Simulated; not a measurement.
# YSnS3: a trial structure relaxed, part 3 of 3

Aim: relax YSnS3 from this start, calcite type (R-3c, No. 167), and see where it ends.

DFT PBE, scalar-relativistic, plane waves, PAW. The steps go on from the part before.

### 4 The relaxation

Contents of input.yaml:

```yaml
crystal:
  lattice:
    - [3.5224648199, 2.033696012, 6.0790268317]
    - [-3.5224648199, 2.033696012, 6.0790268317]
    - [0.0, -4.0673920239, 6.0790268317]
  atoms:
    - { symbol: "Y", position: [0.5, 0.5, 0.5] }
    - { symbol: "Y", position: [0.0, 0.0, 0.0] }
    - { symbol: Sn, position: [0.75, 0.75, 0.75] }
    - { symbol: Sn, position: [0.25, 0.25, 0.25] }
    - { symbol: S, position: [0.1138405899, 0.3861594101, 0.75] }
    - { symbol: S, position: [0.75, 0.1138405899, 0.3861594101] }
    - { symbol: S, position: [0.3861594101, 0.75, 0.1138405899] }
    - { symbol: S, position: [0.8861594101, 0.6138405899, 0.25] }
    - { symbol: S, position: [0.25, 0.8861594101, 0.6138405899] }
    - { symbol: S, position: [0.6138405899, 0.25, 0.8861594101] }
basis:
  ecutwfc: 420
kpoints:
  mp_grid: { grid: [6, 6, 6] }
hamiltonian:
  xc: pbe
scf:
  occupations: { method: gaussian, width: 0.1 }
output:
  forces: true
  stress: true
  eigenvalues: true
  write_density: true
  write_potential: true
  elf: true
  volumetric_format: npy
relax:
  adjacent_minimum: "off"
  f_tol: 0.01
  max_steps: 80
  cell: { stress_tol: 0.05 }
```

Run with:

```console
$ dft run input.yaml --threads 1 --pin off --max-ram 2560MiB --backend cpu --events-out ev --progress --plain --runs-dir out
```

The log of the run:

```text
Warning: RAYON_NUM_THREADS=1 ignored (pool sized by the plan → 1); use --threads N
Engine: dft, aarch64-unknown-linux-gnu
Pseudopotentials: kind: paw
Pseudopotential: Y, paw, valence charge 11, recommended cutoff 420 eV (normal), Y.paw
Pseudopotential: Sn, paw, valence charge 14, recommended cutoff 420 eV (normal), Sn.paw
Pseudopotential: S, paw, valence charge 6, recommended cutoff 420 eV (normal), S.paw
Functional definition: PBE
  parameter kappa = 0.804
  parameter beta = 0.06672455060314922
  exchange = pbe_x(kappa = kappa, mu = beta*pi^2/3)
  correlation = pbe_c(beta = beta)
Crystal: 10 atoms, lattice volume = 261.287 Å³
Basis set: ecut = 420 eV, 5133 PW (Γ), exchange–correlation on 100×100×100 points (8 copies of the dense FFT grid, shifted against one another)
Bands: 53, of which v1, the nominal top of the filled ones, is band 43 counted from 1 (42 counted from 0)
Symmetry: 12 space group operations
Space group: R-3c (ITA 167), of the structure as read, at distance tolerance 6.4e-5 Å
k-points: 32 of 216
Non-local potential: Y, projectors of the file, l = 0: 3, l = 1: 2, l = 2: 2, l = 3: 1
Non-local potential: Sn, projectors of the file, l = 0: 2, l = 1: 2, l = 2: 2, l = 3: 2
Non-local potential: S, projectors of the file, l = 0: 2, l = 1: 2, l = 2: 2
PAW form: soft (Blöchl's): semilocal exchange-correlation on the pseudo side does not see the compensation charge
PAW one-centre angular grid: Y, 590 points (default); XC on 64 Gauss nodes
PAW one-centre angular grid: Sn, 590 points (default); XC on 64 Gauss nodes
PAW one-centre angular grid: S, 110 points (default); XC on 64 Gauss nodes
Initial density: superposition of atomic densities (neutral atoms: chi_scale 0, normalization atom), corrected by the library's trained network
Initial wavefunctions: pseudopotential atomic-orbital guess
Functional: x = pbe(κ = 0.804, μ = 0.2195149727645171), c = pbe(β = 0.06672455060314922)
SCF iter   1: F=—  HF=-25168.422471 eV  |F-HF|=—  |Δ(HF+E_count)|=         —  Δρ=2.87e-3  dr2=2.12e-2  ethr=1.77e-3  ⟨swp⟩=6.2  Hψ=6673  notcnv=0
preconditioner: auto → Kerker (q_TF=auto, 2.267 Å⁻¹)  [metal: Δε(μ)=0.025 eV  Ē_g=7.706 eV  σ=0.100 eV  W_gap=0.14  n_scr=58 (ndim 8)  ℏωp=16.2 eV  f_vac=0.000  D(μ)=6.95/eV (n_scr^D=58)]
SCF iter   2: F=—  HF=-25168.422003 eV  |F-HF|=—  |Δ(HF+E_count)|=   4.68e-4  Δρ=1.67e-3  dr2=8.91e-3  ethr=2.47e-5  ⟨swp⟩=2.5  Hψ=2935  notcnv=0
SCF iter   3: F=—  HF=-25168.420308 eV  |F-HF|=—  |Δ(HF+E_count)|=   1.69e-3  Δρ=2.13e-4  dr2=1.84e-4  ethr=1.04e-5  ⟨swp⟩=2.1  Hψ=2287  notcnv=0
SCF iter   4: F=—  HF=-25168.420331 eV  |F-HF|=—  |Δ(HF+E_count)|=   2.31e-5  Δρ=7.27e-5  dr2=1.66e-5  ethr=2.14e-7  ⟨swp⟩=2.1  Hψ=2325  notcnv=0
SCF iter   5: F=—  HF=-25168.420283 eV  |F-HF|=—  |Δ(HF+E_count)|=   4.83e-5  Δρ=1.70e-5  dr2=7.00e-7  ethr=1.93e-8  ⟨swp⟩=2.1  Hψ=2726  notcnv=0
SCF iter   6: F=-25168.420284 eV  HF=-25168.420284 eV  |F-HF|=1.18e-8  |Δ(HF+E_count)|=   4.43e-7  Δρ=5.55e-6  dr2=8.69e-8  ethr=1.16e-10  ⟨swp⟩=15.8  Hψ=13765  notcnv=0
SCF 1 converged in 6 iterations: F = -25168.420284 eV  dr2 = 8.69e-8
relax step   1: F+E_penalty+E_count = -25168.42028365 eV  Δ(F+E_penalty+E_count) = +0.000e0 eV  max|allowed force component| = 1.126e-2 eV/Å  Δτ_max = 0.0000 Å  P = +0.046 GPa  Ω = 261.287 Å³  (6 SCF iters, dr2 threshold 1.00e-7 eV, accepted)
Crystal: 10 atoms, lattice volume = 261.837 Å³
Initial density: handed on by an earlier stage of this run
Initial wavefunctions: those handed on with the density
iter 1 solved again at ethr=1.88e-7 eV; its pass at ethr=3.10e-3 eV (dr2=1.61e-4 eV) is discarded
SCF iter   1: F=—  HF=-25168.420739 eV  |F-HF|=—  |Δ(HF+E_count)|=         —  Δρ=2.13e-4  dr2=9.54e-5  ethr=1.88e-7  ⟨swp⟩=3.0  Hψ=8691  notcnv=0
preconditioner: auto → Kerker (q_TF=auto, 2.266 Å⁻¹)  [metal: Δε(μ)=0.022 eV  Ē_g=7.715 eV  σ=0.100 eV  W_gap=0.12  n_scr=58 (ndim 8)  ℏωp=16.2 eV  f_vac=0.000  D(μ)=6.92/eV (n_scr^D=58)]
SCF iter   2: F=—  HF=-25168.420805 eV  |F-HF|=—  |Δ(HF+E_count)|=   6.62e-5  Δρ=1.31e-4  dr2=4.41e-5  ethr=1.11e-7  ⟨swp⟩=1.0  Hψ=1696  notcnv=0
SCF iter   3: F=—  HF=-25168.420812 eV  |F-HF|=—  |Δ(HF+E_count)|=   7.10e-6  Δρ=2.56e-5  dr2=2.64e-6  ethr=5.13e-8  ⟨swp⟩=2.1  Hψ=2422  notcnv=0
SCF iter   4: F=—  HF=-25168.420696 eV  |F-HF|=—  |Δ(HF+E_count)|=   1.16e-4  Δρ=5.99e-6  dr2=1.16e-7  ethr=3.07e-9  ⟨swp⟩=2.4  Hψ=2872  notcnv=0
iter 5 did not close the SCF: its close was put off for the readings that it lacked (scf_convergence_deferred on its scf_iter line)
SCF iter   5: F=-25168.420696 eV  HF=-25168.420696 eV  |F-HF|=4.47e-9  |Δ(HF+E_count)|=   5.23e-8  Δρ=2.11e-6  dr2=1.36e-8  ethr=1.35e-10  ⟨swp⟩=2.0  Hψ=2826  notcnv=0
SCF iter   6: F=-25168.420696 eV  HF=-25168.420696 eV  |F-HF|=4.18e-10  |Δ(HF+E_count)|=   7.17e-9  Δρ=7.66e-7  dr2=1.82e-9  ethr=1.58e-11  ⟨swp⟩=6.1  Hψ=10026  notcnv=0
SCF 2 converged in 6 iterations: F = -25168.420696 eV  dr2 = 1.82e-9
relax step   2: F+E_penalty+E_count = -25168.42069646 eV  Δ(F+E_penalty+E_count) = -4.128e-4 eV  max|allowed force component| = 5.771e-3 eV/Å  Δτ_max = 0.0044 Å  P = -0.008 GPa  Ω = 261.837 Å³  energy of the carried Pulay correction = -4.944e-5 eV  (6 SCF iters, dr2 threshold 3.28e-8 eV, accepted)
Initial wavefunctions: pseudopotential atomic-orbital guess (no wavefunctions were taken with the density)
iter 1 solved again at ethr=1.39e-7 eV; its pass at ethr=3.10e-3 eV (dr2=1.19e-4 eV) is discarded
SCF iter   1: F=—  HF=-25168.420786 eV  |F-HF|=—  |Δ(HF+E_count)|=         —  Δρ=3.25e-6  dr2=5.44e-9  ethr=1.39e-7  ⟨swp⟩=4.1  Hψ=11679  notcnv=0
eigensolver tolerance schedule: the retry pair's looser diagonalisation over-reported the residual by 21913.14 of it (diagonalisation noise at 50.01 of the residual, at the tolerance the schedule requests for it); recorded, not acted on — ethr = c·dr2/N_el stays at c = 1.0e-1
SCF iter   2: F=—  HF=-25168.420735 eV  |F-HF|=—  |Δ(HF+E_count)|=   5.11e-5  Δρ=1.66e-6  dr2=1.65e-9  ethr=6.33e-12  ⟨swp⟩=3.8  Hψ=4370  notcnv=0
SCF iter   3: F=—  HF=-25168.420735 eV  |F-HF|=—  |Δ(HF+E_count)|=   3.95e-8  Δρ=6.12e-7  dr2=4.75e-10  ethr=1.92e-12  ⟨swp⟩=2.0  Hψ=2740  notcnv=0
iter 4 did not close the SCF: its close was put off for the readings that it lacked (scf_convergence_deferred on its scf_iter line)
SCF iter   4: F=-25168.420735 eV  HF=-25168.420735 eV  |F-HF|=5.09e-11  |Δ(HF+E_count)|=   4.71e-9  Δρ=1.38e-7  dr2=9.88e-11  ethr=1.00e-12  ⟨swp⟩=2.2  Hψ=2190  notcnv=0
iter 5 did not close the SCF: its close was put off for the readings that it lacked (scf_convergence_deferred on its scf_iter line)
SCF iter   5: F=-25168.420735 eV  HF=-25168.420735 eV  |F-HF|=1.46e-11  |Δ(HF+E_count)|=  4.00e-11  Δρ=5.81e-8  dr2=1.14e-11  ethr=1.00e-12  ⟨swp⟩=1.0  Hψ=1696  notcnv=0
iter 6 did not close the SCF: its close was put off for the readings that it lacked (scf_convergence_deferred on its scf_iter line)
SCF iter   6: F=-25168.420735 eV  HF=-25168.420735 eV  |F-HF|=0.00e0  |Δ(HF+E_count)|=  2.55e-11  Δρ=1.30e-8  dr2=6.56e-13  ethr=1.00e-12  ⟨swp⟩=1.0  Hψ=1696  notcnv=0
iter 7 did not close the SCF: its close was put off for the readings that it lacked (scf_convergence_deferred on its scf_iter line)
SCF iter   7: F=-25168.420735 eV  HF=-25168.420735 eV  |F-HF|=0.00e0  |Δ(HF+E_count)|=  1.46e-11  Δρ=3.89e-9  dr2=5.22e-14  ethr=1.00e-12  ⟨swp⟩=1.0  Hψ=1696  notcnv=0
SCF iter   8: F=-25168.420735 eV  HF=-25168.420735 eV  |F-HF|=7.28e-12  |Δ(HF+E_count)|=  7.28e-12  Δρ=1.07e-9  dr2=4.02e-15  ethr=1.00e-12  ⟨swp⟩=4.0  Hψ=5960  notcnv=0
SCF 3 converged in 8 iterations: F = -25168.420735 eV  dr2 = 4.02e-15
relax step   3: F+E_penalty+E_count = -25168.42073476 eV  Δ(F+E_penalty+E_count) = -3.831e-5 eV  max|allowed force component| = 5.779e-3 eV/Å  Δτ_max = 0.0000 Å  P = -0.008 GPa  Ω = 261.837 Å³  stress off target by 1.41e-2 GPa  SCF on the basis re-selected at this cell (its energy is not comparable with the rows above)  (8 SCF iters)
basis re-selected at this cell: Δ(F+E_penalty+E_count) = -3.831e-5 eV, ΔP = -0.000 GPa vs the last step (what re-selecting the basis moved, of the pressure what is left beyond the Pulay correction that the steps carried, after the strain that the cell walked since its last selection, with what the two solves' SCF thresholds leave and, on support functions, any second-order correction that the steps lacked; it is no measure of the basis error at this ecutwfc). This SCF's stress stands 1.41e-2 GPa from its target on what of the cell is left free (relax.cell.stress_tol is 5.00e-2 GPa) and its largest allowed force component is 5.78e-3 eV/Å (relax.f_tol is 1.00e-2 eV/Å): within both
SCF converged after 8 iterations
Free energy (F): -25168.420735 eV
Harris-Foulkes:  -25168.420735 eV  (|F-HF|=7.28e-12)
Internal energy: -25168.386125 eV  (E = F + TS)
E sigma→0 (E₀):  -25168.403430 eV
Entropy (-TS):   -0.034609 eV (-3.461 meV/atom)
Fermi energy:    6.675417 eV
--- Per-component energies (eV) ---
  E_band       = -566.705822
  E_kinetic    = 1618.380380
  E_local      = -4366.200031  (includes V_loc(G=0)·N_el)
  E_nonlocal   = 205.072700
  E_hartree    = 1966.212628
  E_xc         = -1694.311900
  E_vxc        = -1113.856675  (∫ρ·V_xc dr)
  E_paw        = -17522.725160  (= ΣΔE_a)
  E_vpaw       = -842.527464  (= ΣTr[D̂ρ^β])
  E_aug_tail   = 0.000014  (compensation charges beyond the density's cutoff)
  E_ewald      = -5374.814756
  E_smearing   = -0.034609  (= −TS)
  E_closure    = 0.000000  (closes the sum)
  Σ components = -25168.420735   (vs F -25168.420735, Δ=0.00e0)
--- Forces (eV/Å), atoms counted from 1 ---
  atom   1  Y      0.00000000    -0.00000000     0.00000000
  atom   2  Y      0.00000000    -0.00000000    -0.00000000
  atom   3  Sn     0.00000000     0.00000000     0.00000000
  atom   4  Sn     0.00000000     0.00000000     0.00000000
  atom   5  S     -0.00577887    -0.00000000    -0.00000000
  atom   6  S      0.00288943    -0.00500465     0.00000000
  atom   7  S      0.00288943     0.00500465    -0.00000000
  atom   8  S      0.00577887    -0.00000000     0.00000000
  atom   9  S     -0.00288943     0.00500465    -0.00000000
  atom  10  S     -0.00288943    -0.00500465     0.00000000
  max |Σ_I F_I| component: 6.94e-18 eV/Å
--- Stress (GPa, compression-positive) ---
       -0.014148       0.000000      -0.000000
        0.000000      -0.014148       0.000000
        0.000000       0.000000       0.002857
  P = ⅓ Tr σ = -0.0085 GPa (-0.085 kbar)
--- Band table (eV; the first three rows and the last of 32) ---
  k-point 0: bands = ["-35.7090", "-35.7080", "-15.7779", "-15.7758", "-15.7758", "-15.7443", "-15.7436", "-15.7436", "-15.3784", "-15.3782", "-15.3131", "-15.3131", "-15.3114", "-15.3114", "-15.2332", "-15.2332", "-15.2313", "-15.2313", "-6.4080", "-5.4465", "-5.4465", "-5.3919", "-5.1810", "-5.1810", "-0.4450", "0.1805", "2.2404", "2.2425", "2.2425", "2.7521", "2.7521", "2.9780", "3.5596", "3.5596", "3.9378", "4.8828", "4.8828", "5.0682", "5.0682", "5.5371", "5.5371", "5.8912", "6.4230", "6.9892", "7.9383", "8.9015", "8.9015", "9.1753", "9.3899", "9.5941", "9.5941", "10.9493", "10.9707"]
  k-point 1: bands = ["-35.7089", "-35.7081", "-15.7755", "-15.7737", "-15.7735", "-15.7466", "-15.7460", "-15.7457", "-15.3785", "-15.3781", "-15.3130", "-15.3130", "-15.3116", "-15.3115", "-15.2331", "-15.2330", "-15.2317", "-15.2316", "-6.3339", "-5.5338", "-5.4289", "-5.3294", "-5.2366", "-5.2266", "-0.4615", "0.1102", "2.3001", "2.3501", "2.4766", "2.5555", "2.9317", "3.3377", "3.5571", "3.6247", "3.9704", "4.4879", "4.7695", "4.9355", "4.9556", "5.3397", "5.4831", "5.7567", "6.7307", "6.9164", "7.8685", "8.9809", "9.1451", "9.2264", "9.2886", "9.5786", "9.6294", "10.5266", "10.5773"]
  k-point 2: bands = ["-35.7088", "-35.7083", "-15.7693", "-15.7678", "-15.7675", "-15.7528", "-15.7521", "-15.7516", "-15.3786", "-15.3781", "-15.3127", "-15.3127", "-15.3121", "-15.3118", "-15.2329", "-15.2327", "-15.2323", "-15.2321", "-6.1312", "-5.6508", "-5.3846", "-5.3738", "-5.3267", "-5.2939", "-0.4235", "-0.0657", "2.4499", "2.4549", "2.6824", "2.9635", "3.2768", "3.6135", "3.7012", "3.7430", "3.9413", "4.0202", "4.4738", "4.5630", "4.6850", "5.2209", "5.4175", "5.4989", "6.6961", "6.7774", "7.9312", "8.7865", "9.0303", "9.3261", "9.5828", "9.6834", "9.7313", "10.1197", "10.3220"]
  k-point 31: bands = ["-35.7085", "-35.7085", "-15.7610", "-15.7610", "-15.7598", "-15.7598", "-15.7598", "-15.7598", "-15.3788", "-15.3788", "-15.3123", "-15.3123", "-15.3123", "-15.3123", "-15.2322", "-15.2322", "-15.2322", "-15.2322", "-5.9430", "-5.9430", "-5.3184", "-5.3184", "-5.3184", "-5.3184", "-0.2408", "-0.2408", "2.6294", "2.6294", "2.6294", "2.6294", "3.5310", "3.5310", "3.9729", "3.9729", "3.9729", "3.9729", "3.9939", "3.9939", "5.2183", "5.2183", "5.2183", "5.2183", "6.8824", "6.8824", "7.7963", "7.7963", "9.5955", "9.5955", "9.5955", "9.5955", "10.2963", "10.2963", "11.0159"]
--- Relaxed structure (2 steps of the walk, 2 accepted, 1 SCFs on fresh bases) ---
  F+E_penalty+E_count = -25168.42073476 eV   max|allowed force component| = 5.779e-3 eV/Å   (the final SCF, on the basis selected at the relaxed cell)
  cell:  # Å, volume = 261.8368 Å³
    - [3.5191543040250286, 2.0317846847654133, 6.103281511630298]
    - [-3.5191543040250286, 2.0317846847654133, 6.103281511630298]
    - [-2.4124927198544953e-34, -4.063569369480627, 6.103281511647009]
  atoms:
    - { symbol: Y, position: [0.49999999999999994, 0.49999999999999994, 0.49999999999999994] }
    - { symbol: Y, position: [-1.2311858064432392e-20, 1.2311858064432326e-20, 6.225394002348836e-35] }
    - { symbol: Sn, position: [0.75, 0.75, 0.7499999999999999] }
    - { symbol: Sn, position: [0.24999999999999997, 0.24999999999999997, 0.24999999999999997] }
    - { symbol: S, position: [0.11446758735415924, 0.3855324126458408, 0.75] }
    - { symbol: S, position: [0.75, 0.11446758735415924, 0.3855324126458407] }
    - { symbol: S, position: [0.38553241264584076, 0.75, 0.11446758735415924] }
    - { symbol: S, position: [0.8855324126458407, 0.6144675873541592, 0.25] }
    - { symbol: S, position: [0.25, 0.8855324126458408, 0.6144675873541593] }
    - { symbol: S, position: [0.6144675873541593, 0.25, 0.8855324126458408] }
```

Wall time 1.7 min (1 thread of Arm Neoverse V1, shared host); peak memory 0.71 GiB.

Relaxation path:

```csv
step,E - E(step 1) (eV/cell),largest force component (eV/Å),pressure (GPa),volume (Å³)
1,0.0000,0.0113,0.05,261.29
2,-0.0004,0.0058,-0.01,261.84
3,-0.0005,0.0058,-0.01,261.84
```

Step 1 is the start. Step 3 repeats the geometry before it on a plane-wave basis chosen anew for that cell, so its energy need not be comparable with the rows above.

Lengths and angles in the start's conventional setting:

|  | before | after | change |
| --- | --- | --- | --- |
| a (Å) | 7.045 | 7.038 | -0.1 % |
| b (Å) | 7.045 | 7.038 | -0.1 % |
| c (Å) | 18.237 | 18.310 | +0.4 % |
| volume (Å³/atom) | 26.13 | 26.18 | +0.2 % |
| shortest distance (Å) | 2.563 | 2.565 | +0.1 % |
| space group (0.01 Å) | R-3c | R-3c | same |

The run keeps the 12 symmetry operations of the start, so it could not have lowered the symmetry.

The maps below are laid out on this run's own conventional cell (a, b, c = 7.038, 7.038, 18.310 Å).

Density in a lattice plane of the grid's cell (edges 7.04 and 18.31 Å, at 0.000 of the third edge), which holds Y and Sn and S.

Ten even steps from '0' (0.03 e/Å³) to '9' (15.49 e/Å³):
```
0000000000
0000000000
0000000000
0000000000
9100000001
0000000000
0000000000
0000000000
0000000000
2100000001
0000000000
0000000000
0000000000
0000000000
9100000001
0000000000
0000000000
0000000000
0000000000
1100000001
```
Columns run along the first of these edges and rows up along the second, over one cell in 10 and 20 even steps from the bottom left corner. Atoms in the plane (fractional): Y at (1.00, 0.50), Y at (0.00, 0.00), Sn at (1.00, 0.75), Sn at (1.00, 0.25), S at (0.36, 0.75), S at (0.64, 0.25).

ELF in the same plane.

Ten even steps from '0' (0.00) to '9' (0.88):
```
7200059992
0000068494
0000116850
3349970013
0274182022
3349970013
0000116850
0000068494
7200059992
3905202509
7299950002
0494860000
0058611000
3310079943
0220281472
3310079943
0058611000
0494860000
7299950002
3905202509
```
Columns run along the first of these edges and rows up along the second, over one cell in 10 and 20 even steps from the bottom left corner. Atoms in the plane (fractional): Y at (1.00, 0.50), Y at (0.00, 0.00), Sn at (1.00, 0.75), Sn at (1.00, 0.25), S at (0.36, 0.75), S at (0.64, 0.25).

Both are smooth fields of the valence electrons: close to the nuclei they are not physical.

The highest ELF values outside the cores: 0.90 in the shell around S, 0.8 Å from S; 0.90 on the S–Y line, 0.9 Å from S; 0.90 beside S, off the lines to its neighbours, 0.9 Å from S.

### 5 Results

The summary covers parts 1 to 3. Changes of volume or cell count from the first structure of part 1.

Formation energies count from the elements, computed with the same settings in runs not shown here.

```
                          quantity                                                                        value
               cell (conventional)  a = 7.038 Å, b = 7.038 Å, c = 18.310 Å, α = 90.00°, β = 90.00°, γ = 120.00°
                       space group                                                               R-3c (No. 167)
                            volume                                                                26.18 Å³/atom
                   gap on the mesh                                                                 none (metal)
formation energy from the elements                                                               -1.028 eV/atom
```

The space group stayed R-3c, and from the first guess the volume went from 24.50 to 26.18 Å³/atom. With -1.03 eV/atom it lies under the elements, which doesn't yet make it stable against other compounds of them. Where forces pass 15 eV/Å atoms stand far too close, the PAW spheres overlap strongly and those numbers are rough.
